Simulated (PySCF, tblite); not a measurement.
# C₃₄H₅₄: electronic excitations, NMR shifts, part 2 of 2

tblite 0.8.0 and PySCF 2.14.0. Atoms count from 0.

### 4 NMR shifts: GIAO KT3/pcSseg-1

What the job is given:

```
{"job": {"kind": "nmr", "xc": "KT3", "basis": "pcSseg-1", "pop": false}, "charge": 0, "multiplicity": 1}
C      2.523445     0.726053    -0.240189
C      1.261872     1.438664     0.244946
C     -0.000171     0.726483    -0.239937
C     -0.000171    -0.726402     0.240913
C      1.261058    -1.438431    -0.245958
C      2.523244    -0.727122     0.239780
C     -7.568938     0.727882    -0.240892
C     -8.830453     1.441620     0.244916
C    -10.082258     0.722000    -0.246109
C    -10.082143    -0.721305     0.246023
C     -8.830285    -1.441202    -0.245022
C     -7.568751    -0.726155     0.239441
C     10.081986     0.721771    -0.245490
C      8.830585     1.441852     0.246294
C      7.569552     0.727282    -0.239719
C      7.569096    -0.726497     0.241233
C      8.829836    -1.441399    -0.244679
C     10.081786    -0.721705     0.246313
C     -2.523098     0.726081    -0.237936
C     -3.784190     1.439269     0.247975
C     -5.046178     0.728462    -0.238602
C     -5.045827    -0.725083     0.240582
C     -3.784851    -1.437575    -0.245866
C     -2.523411    -0.727011     0.241967
C     -1.261310     1.437541     0.248240
C     -1.261876    -1.438600    -0.244486
C      5.046270     0.726049    -0.240446
C      3.784994     1.437748     0.246346
C      3.784691    -1.438460    -0.247716
C      5.045587    -0.726717     0.240399
C      6.307348     1.437844     0.246258
C      6.307383    -1.438167    -0.244679
C     -6.308196     1.439901     0.247167
C     -6.306773    -1.437228    -0.246326
H      2.524676     0.726153    -1.336825
H      1.261960     1.467689     1.337737
H      1.261922     2.470996    -0.113156
H     -0.001283     0.727121    -1.336590
H      0.000256    -0.726184     1.337553
H      1.260409    -1.465254    -1.338854
H      1.260717    -2.471572     0.109655
H      2.524040    -0.728272     1.336413
H     -7.568359     0.728780    -1.337627
H     -8.830683     1.464066     1.337871
H     -8.830832     2.475117    -0.108997
H    -10.101296     0.731727    -1.338917
H    -10.975822     1.239794     0.108880
H    -10.101319    -0.730875     1.338893
H    -10.975720    -1.239649    -0.108221
H     -8.831742    -1.466451    -1.337928
H     -8.829431    -2.474023     0.110823
H     -7.568175    -0.726068     1.336208
H     10.100176     0.731518    -1.338341
H     10.976067     1.239574     0.108220
H      8.831927     1.465364     1.339194
H      8.830062     2.475122    -0.108321
H      7.571280     0.727257    -1.336410
H      7.570668    -0.725638     1.337936
H      8.830696    -1.465177    -1.337579
H      8.829140    -2.474567     0.110169
H     10.100832    -0.731842     1.339113
H     10.975635    -1.239357    -0.108086
H     -2.523031     0.726257    -1.334592
H     -3.784517     1.466587     1.340839
H     -3.782144     2.472378    -0.107932
H     -5.046789     0.729930    -1.335232
H     -5.046030    -0.725764     1.337230
H     -3.783921    -1.463261    -1.338744
H     -3.786733    -2.471002     0.108857
H     -2.523874    -0.728468     1.338485
H     -1.260069     1.462172     1.341131
H     -1.262158     2.471253    -0.105731
H     -1.262693    -1.465340    -1.337334
H     -1.261242    -2.471736     0.111341
H      5.047096     0.725740    -1.337113
H      3.786223     1.463463     1.339295
H      3.784386     2.471165    -0.108511
H      3.785013    -1.463274    -1.340749
H      3.784360    -2.472249     0.106297
H      5.044134    -0.727541     1.337065
H      6.307366     1.463822     1.339193
H      6.306383     2.471346    -0.108481
H      6.308019    -1.464474    -1.337620
H      6.307371    -2.471498     0.110978
H     -6.310656     1.467274     1.340129
H     -6.308972     2.473105    -0.108807
H     -6.305820    -1.464903    -1.339234
H     -6.307710    -2.470318     0.109878
```

Method: GIAO KT3/pcSseg-1 NMR shielding, non-relativistic, gas phase.

Output:

```text
start: PBE on a coarse grid of 64731 points
cycle   1  E = -1325.4128278478  dE =  3.611e+00  |g| = 1.329e+00  |ddm| = 8.896e+00
cycle   2  E = -1324.6434183231  dE =  7.694e-01  |g| = 2.151e+00  |ddm| = 4.071e+00
cycle   3  E = -1325.9184183408  dE = -1.275e+00  |g| = 2.202e-01  |ddm| = 2.903e+00
cycle   4  E = -1325.9284120258  dE = -9.994e-03  |g| = 7.975e-02  |ddm| = 3.908e-01
cycle   5  E = -1325.9297881217  dE = -1.376e-03  |g| = 1.938e-02  |ddm| = 7.695e-02
cycle   6  E = -1325.9298707872  dE = -8.267e-05  |g| = 3.843e-03  |ddm| = 2.251e-02
final grid: 573635 points
cycle   7  E = -1349.9938215230  dE = -8.579e-02  |g| = 3.599e-02  |ddm| = 7.718e-01
cycle   8  E = -1349.9941253155  dE = -3.038e-04  |g| = 2.411e-02  |ddm| = 1.024e-01
cycle   9  E = -1349.9942133800  dE = -8.806e-05  |g| = 1.437e-02  |ddm| = 3.952e-02
cycle  10  E = -1349.9942666353  dE = -5.326e-05  |g| = 9.696e-04  |ddm| = 2.044e-02
cycle  11  E = -1349.9942662616  dE =  3.737e-07  |g| = 5.355e-04  |ddm| = 1.746e-03
cycle  12  E = -1349.9942668029  dE = -5.413e-07  |g| = 1.104e-04  |ddm| = 7.259e-04
cycle  13  E = -1349.9942663828  dE =  4.201e-07  |g| = 4.008e-05  |ddm| = 1.794e-04
converged SCF energy = -1349.9942663828

GIAO shielding tensors (ppm)
atom      isotropic    diamagn.    paramagn.     s11        s22        s33       span
  0 C      137.480     256.034    -118.554    132.849    132.971    146.621     13.771
  1 C      139.394     255.564    -116.170    123.445    131.007    163.730     40.285
  2 C      137.494     256.678    -119.184    132.773    133.069    146.641     13.868
  3 C      137.491     256.697    -119.205    132.797    133.058    146.620     13.824
  4 C      139.382     255.560    -116.179    123.474    130.960    163.711     40.237
  5 C      137.489     256.036    -118.548    132.724    133.073    146.668     13.944
  6 C      137.029     249.365    -112.336    130.027    132.478    148.583     18.556
  7 C      145.531     241.069     -95.538    137.309    140.012    159.271     21.962
  8 C      151.752     247.329     -95.577    148.793    151.652    154.811      6.018
  9 C      151.728     247.280     -95.552    148.729    151.629    154.828      6.100
 10 C      145.590     241.034     -95.444    137.422    140.015    159.333     21.911
 11 C      136.976     249.484    -112.508    129.985    132.383    148.559     18.574
 12 C      151.721     247.330     -95.609    148.730    151.627    154.807      6.077
 13 C      145.557     241.047     -95.490    137.378    140.019    159.274     21.896
 14 C      136.999     249.410    -112.410    130.008    132.405    148.585     18.577
 15 C      136.996     249.306    -112.310    130.007    132.430    148.553     18.546
 16 C      145.549     241.036     -95.488    137.358    140.000    159.288     21.929
 17 C      151.735     247.275     -95.540    148.756    151.618    154.831      6.074
 18 C      137.453     256.084    -118.631    132.767    132.967    146.624     13.857
 19 C      139.403     254.246    -114.842    123.593    131.035    163.581     39.987
 20 C      137.468     253.833    -116.365    132.742    132.889    146.774     14.032
 21 C      137.468     253.842    -116.374    132.746    132.910    146.749     14.004
 22 C      139.363     254.287    -114.924    123.563    130.954    163.571     40.009
 23 C      137.536     256.018    -118.481    132.822    133.083    146.704     13.882
 24 C      139.348     255.587    -116.239    123.468    130.912    163.664     40.196
 25 C      139.353     255.568    -116.215    123.430    130.929    163.698     40.268
 26 C      137.443     253.877    -116.434    132.658    132.864    146.807     14.149
 27 C      139.339     254.228    -114.889    123.533    130.954    163.529     39.995
 28 C      139.325     254.279    -114.954    123.558    130.931    163.486     39.928
 29 C      137.445     253.859    -116.413    132.633    132.880    146.823     14.191
 30 C      139.107     251.062    -111.956    123.316    130.862    163.142     39.826
 31 C      139.082     251.071    -111.988    123.267    130.863    163.117     39.850
 32 C      139.089     250.947    -111.858    123.332    130.812    163.124     39.791
 33 C      139.095     251.015    -111.920    123.322    130.816    163.148     39.826
 34 H       30.833      43.260     -12.427     26.593     32.141     33.764      7.171
 35 H       31.047      41.921     -10.873     26.322     33.274     33.545      7.223
 36 H       30.247      40.525     -10.279     24.512     32.183     34.046      9.534
 37 H       30.834      43.872     -13.038     26.557     32.120     33.825      7.268
 38 H       30.837      43.878     -13.042     26.563     32.116     33.830      7.267
 39 H       31.047      41.919     -10.872     26.332     33.266     33.543      7.211
 40 H       30.251      40.529     -10.278     24.514     32.191     34.047      9.534
 41 H       30.833      43.261     -12.428     26.584     32.145     33.770      7.186
 42 H       30.884      36.877      -5.994     27.208     32.094     33.350      6.142
 43 H       30.771      28.453       2.318     26.803     30.566     34.943      8.140
 44 H       30.065      25.978       4.087     24.876     29.962     35.357     10.481
 45 H       30.409      23.169       7.240     27.092     28.269     35.865      8.773
 46 H       29.910      13.673      16.237     24.833     27.665     37.233     12.400
 47 H       30.407      23.169       7.238     27.092     28.266     35.863      8.771
 48 H       29.909      13.666      16.243     24.834     27.662     37.230     12.396
 49 H       30.767      28.443       2.324     26.795     30.553     34.953      8.158
 50 H       30.068      25.989       4.080     24.883     29.961     35.361     10.478
 51 H       30.884      36.914      -6.030     27.212     32.094     33.347      6.135
 52 H       30.408      23.178       7.230     27.094     28.269     35.861      8.766
 53 H       29.909      13.675      16.234     24.833     27.663     37.231     12.399
 54 H       30.769      28.454       2.315     26.808     30.551     34.949      8.141
 55 H       30.067      25.982       4.084     24.882     29.955     35.363     10.481
 56 H       30.886      36.918      -6.032     27.209     32.096     33.351      6.142
 57 H       30.886      36.891      -6.005     27.216     32.090     33.352      6.136
 58 H       30.769      28.446       2.323     26.805     30.556     34.945      8.140
 59 H       30.067      25.969       4.098     24.881     29.960     35.361     10.480
 60 H       30.409      23.162       7.247     27.092     28.269     35.865      8.773
 61 H       29.910      13.668      16.242     24.833     27.665     37.233     12.400
 62 H       30.837      43.269     -12.432     26.596     32.138     33.776      7.180
 63 H       31.044      40.669      -9.625     26.408     33.103     33.621      7.212
 64 H       30.250      39.288      -9.038     24.595     32.055     34.099      9.504
 65 H       30.825      41.197     -10.371     26.711     32.234     33.531      6.821
 66 H       30.829      41.195     -10.366     26.720     32.238     33.528      6.808
 67 H       31.048      40.682      -9.633     26.419     33.110     33.616      7.197
 68 H       30.252      39.317      -9.065     24.597     32.062     34.095      9.498
 69 H       30.835      43.253     -12.419     26.588     32.156     33.761      7.172
 70 H       31.047      41.927     -10.880     26.343     33.261     33.537      7.194
 71 H       30.251      40.540     -10.289     24.511     32.198     34.044      9.533
 72 H       31.048      41.923     -10.875     26.332     33.271     33.540      7.208
 73 H       30.246      40.527     -10.281     24.510     32.185     34.044      9.533
 74 H       30.830      41.208     -10.378     26.722     32.237     33.532      6.811
 75 H       31.045      40.681      -9.636     26.418     33.106     33.610      7.192
 76 H       30.251      39.295      -9.043     24.596     32.063     34.095      9.499
 77 H       31.044      40.679      -9.635     26.424     33.096     33.613      7.189
 78 H       30.250      39.304      -9.054     24.597     32.058     34.095      9.498
 79 H       30.829      41.195     -10.367     26.715     32.235     33.536      6.821
 80 H       31.028      37.764      -6.736     26.662     32.603     33.818      7.156
 81 H       30.281      36.266      -5.985     24.956     31.649     34.239      9.284
 82 H       31.026      37.760      -6.735     26.656     32.607     33.814      7.158
 83 H       30.276      36.265      -5.989     24.951     31.642     34.236      9.285
 84 H       31.027      37.746      -6.719     26.663     32.591     33.826      7.163
 85 H       30.276      36.250      -5.974     24.958     31.636     34.236      9.278
 86 H       31.025      37.740      -6.714     26.660     32.596     33.820      7.160
 87 H       30.280      36.271      -5.991     24.958     31.647     34.235      9.277
```

Run time: 52 s. Hardware: 4 threads of Arm Neoverse V2, shared host; peak memory 2.3 GiB.

Shifts follow as δ = σ(reference) − σ, with reference shieldings (ppm) from runs at the same level and on the same kind of geometry: 1H TMS 31.76, 13C TMS 184.7. The references are single molecules in the gas phase. Atoms listed in one row are averaged.

```csv
atoms,environment,σ (ppm),δ (ppm)
"C6, C11, C14, C15","carbon bonded to 3 C, H",137.0,47.7
"C20, C21, C26, C29","carbon bonded to 3 C, H",137.5,47.3
"C0, C5, C18, C23","carbon bonded to 3 C, H",137.5,47.2
"C2, C3","carbon bonded to 3 C, H",137.5,47.2
"C30, C31, C32, C33","carbon bonded to 2 C, 2 H",139.1,45.6
"C19, C22, C27, C28","carbon bonded to 2 C, 2 H",139.4,45.4
"C1, C4, C24, C25","carbon bonded to 2 C, 2 H",139.4,45.4
"C7, C10, C13, C16","carbon bonded to 2 C, 2 H",145.6,39.2
"C8, C9, C12, C17","carbon bonded to 2 C, 2 H",151.7,33.0
"H46, H48, H53, H61",hydrogen on a carbon bonded to 2 C,29.91,1.85
"H44, H50, H55, H59",hydrogen on a carbon bonded to 2 C,30.07,1.69
"H36, H40, H71, H73",hydrogen on a carbon bonded to 2 C,30.25,1.51
"H64, H68, H76, H78",hydrogen on a carbon bonded to 2 C,30.25,1.51
"H81, H83, H85, H87",hydrogen on a carbon bonded to 2 C,30.28,1.48
"H45, H47, H52, H60",hydrogen on a carbon bonded to 2 C,30.41,1.35
"H43, H49, H54, H58",hydrogen on a carbon bonded to 2 C,30.77,0.99
"H65, H66, H74, H79",hydrogen on a carbon bonded to 3 C,30.83,0.93
"H34, H41, H62, H69",hydrogen on a carbon bonded to 3 C,30.83,0.93
"H37, H38",hydrogen on a carbon bonded to 3 C,30.84,0.92
"H42, H51, H56, H57",hydrogen on a carbon bonded to 3 C,30.88,0.88
"H80, H82, H84, H86",hydrogen on a carbon bonded to 2 C,31.03,0.73
"H63, H67, H75, H77",hydrogen on a carbon bonded to 2 C,31.05,0.71
"H35, H39, H70, H72",hydrogen on a carbon bonded to 2 C,31.05,0.71
```

Ring of atoms C0, C1, C2, C3, C4, C5: NICS(0) -2.4, NICS(1) -2.6, NICS(1)zz 4.4 ppm (means of both faces).

Ring of atoms C0, C5, C26, C27, C28, C29: NICS(0) -2.4, NICS(1) -2.6, NICS(1)zz 4.4 ppm (means of both faces).

Ring of atoms C6, C7, C8, C9, C10, C11: NICS(0) -2.0, NICS(1) -2.3, NICS(1)zz 3.9 ppm (means of both faces).

### 5 Outcome

What follows sums up all 2 parts.

| quantity | value |
| --- | --- |
| lowest singlet (CAM-B3LYP/6-31G*) | 8.69 eV (143 nm), f = 0.073 |
| lowest triplet | 8.58 eV |
| surface potential, least and greatest | -0.14 V and 0.42 V |
| 13C shifts against TMS (KT3/pcSseg-1, means over atoms taken as alike) | 47.7, 47.3, 47.2, 47.2, 45.6, 45.4, 45.4, 39.2, 33.0 ppm |
| 1H shifts against TMS (KT3/pcSseg-1, means over atoms taken as alike) | 1.85, 1.69, 1.51, 1.51, 1.48, 1.35, 0.99, 0.93, 0.93, 0.92, 0.88, 0.73, 0.71, 0.71 ppm |

In words: The first singlet state (HOMO→LUMO 0.75, HOMO−1→LUMO+1 0.13) lies at 8.69 eV and is bright. The lowest triplet lies 0.11 eV below the lowest singlet. States above −ε(HOMO) lie where TDDFT describes them poorly and they hang on the basis; the brightest is among them. The basis of CAM-B3LYP/6-31G* has no diffuse functions, so Rydberg states are missing and the high states are unreliable.
